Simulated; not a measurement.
# GeH2F (SMILES [F][GeH2]) at UBHLYP/STO-3G

What is the electronic atomisation energy of GeH2F at UBHLYP/STO-3G? 

Program for the calculation: unnamed code.

61 further runs of the same task are left out: 18 that didn't finish, 43 set aside as unsound or not needed.

## (1) The structure to begin with

The species is GeH2F (4 atoms), meant as a doublet with charge 0. As SMILES, `[F][GeH2]`. The coordinates come from a PBE0-D4/def2-TZVP relaxation.

Bond lengths: F1–Ge2 1.745 Å, Ge2–H3 1.549 Å, Ge2–H4 1.549 Å. Angles: F1–Ge2–H3 105.4°, F1–Ge2–H4 105.4°, H3–Ge2–H4 113.3°.

## (2) The energy at UBHLYP/STO-3G

Input file in.yaml:

```yaml
crystal:
  periodic: [false, false, false]
  atoms:
    - {symbol: F, position_ang: [0.138200, -0.585400, 1.442000]}
    - {symbol: Ge, position_ang: [0.305700, -0.223200, -0.257100]}
    - {symbol: H, position_ang: [-1.078800, -0.527800, -0.882000]}
    - {symbol: H, position_ang: [0.690400, 1.276000, -0.323100]}
basis:
  gaussian:
    orbitals: STO-3G
hamiltonian:
  xc: {name: BHLYP}
accuracy: high
magnetization:
  spin_polarized: true
  initial_magnetization: 1
```

Launch:

```console
dft run in.yaml --threads 1 --pin off --max-ram 2610MiB --events-out events.jsonl --progress --plain --runs-dir runs
```

The log of the run:

```text
Warning: RAYON_NUM_THREADS=1 ignored (pool sized by the plan → 1); use --threads N
Functional definition: BHLYP
  name "BHLYP"
  parameter a = 0.5
  exchange = (1 - a)*b88_x + a*exact_x
  correlation = lyp_c
357 factors; integrals over basis functions are off by at most 4.5e-9 eV
mean field evaluation 1: about -58574.7353 eV, gradient 1.0e1 eV
mean field evaluation 2: about -58574.9316 eV, gradient 1.1e1 eV
mean field evaluation 4: about -58575.8821 eV, gradient 2.9e-1 eV
mean field evaluation 8: about -58575.8931 eV, gradient 6.0e-3 eV
mean field evaluation 16: about -58575.8931 eV, gradient 2.0e-6 eV
mean field -58575.89308942 eV, -2152.6243668700 hartree, gradient 7.9e-8 eV, S^2 0.752092; 0 other end points of the search recorded, 0 dependent functions left out
reference -58575.89310520 eV, -2152.6243674497 hartree; 22, 21 occupied and 3, 4 virtual orbitals, 357 factors
Total energy: -58575.89310520 eV, -2152.6243674497 hartree
```

Wall time 2 s (1 thread of Arm Neoverse V1, shared host); peak memory 0.12 GiB.

## (3) The F atom, same level

Input file in.yaml:

```yaml
crystal:
  periodic: [false, false, false]
  atoms:
    - {symbol: F, position_ang: [0.000000, 0.000000, 0.000000]}
basis:
  gaussian:
    orbitals: STO-3G
magnetization:
  spin_polarized: true
  initial_magnetization: 1
hamiltonian:
  xc: {name: BHLYP}
accuracy: high
```

Run the same way, it converges to -98.27228 Eh (log not shown).

## (4) The Ge atom, same level

Input file molecule.yaml:

```yaml
crystal:
  periodic: [false, false, false]
  atoms:
    - {symbol: Ge, position_ang: [0.000000, 0.000000, 0.000000]}
basis:
  gaussian:
    orbitals: STO-3G
magnetization:
  spin_polarized: true
  initial_magnetization: 2
hamiltonian:
  xc: {name: BHLYP}
accuracy: high
```

Run the same way, it converges to -2052.94465 Eh (log not shown).

## (5) The H atom, same level

Input file job.yaml:

```yaml
crystal:
  periodic: [false, false, false]
  atoms:
    - {symbol: H, position_ang: [0.000000, 0.000000, 0.000000]}
basis:
  gaussian:
    orbitals: STO-3G
magnetization:
  spin_polarized: true
  initial_magnetization: 1
hamiltonian:
  xc: {name: BHLYP}
accuracy: high
```

Run the same way, it converges to -0.46466 Eh (log not shown).

## (6) Outcome

At UBHLYP/STO-3G:

```
                     quantity           value
       molecule: total energy  -2152.62437 Eh
               molecule: ⟨S²⟩           0.752
         F atom: total energy    -98.27228 Eh
                 F atom: ⟨S²⟩           0.750
        Ge atom: total energy  -2052.94465 Eh
                Ge atom: ⟨S²⟩           2.000
         H atom: total energy     -0.46466 Eh
                 H atom: ⟨S²⟩           0.750
electronic atomisation energy       13.010 eV
```

What this shows: Taking the molecule apart into free atoms costs 13.01 eV (300 kcal/mol), before zero-point energy and without spin-orbit coupling. In a minimal basis such a difference can be off by several eV, whatever the method.
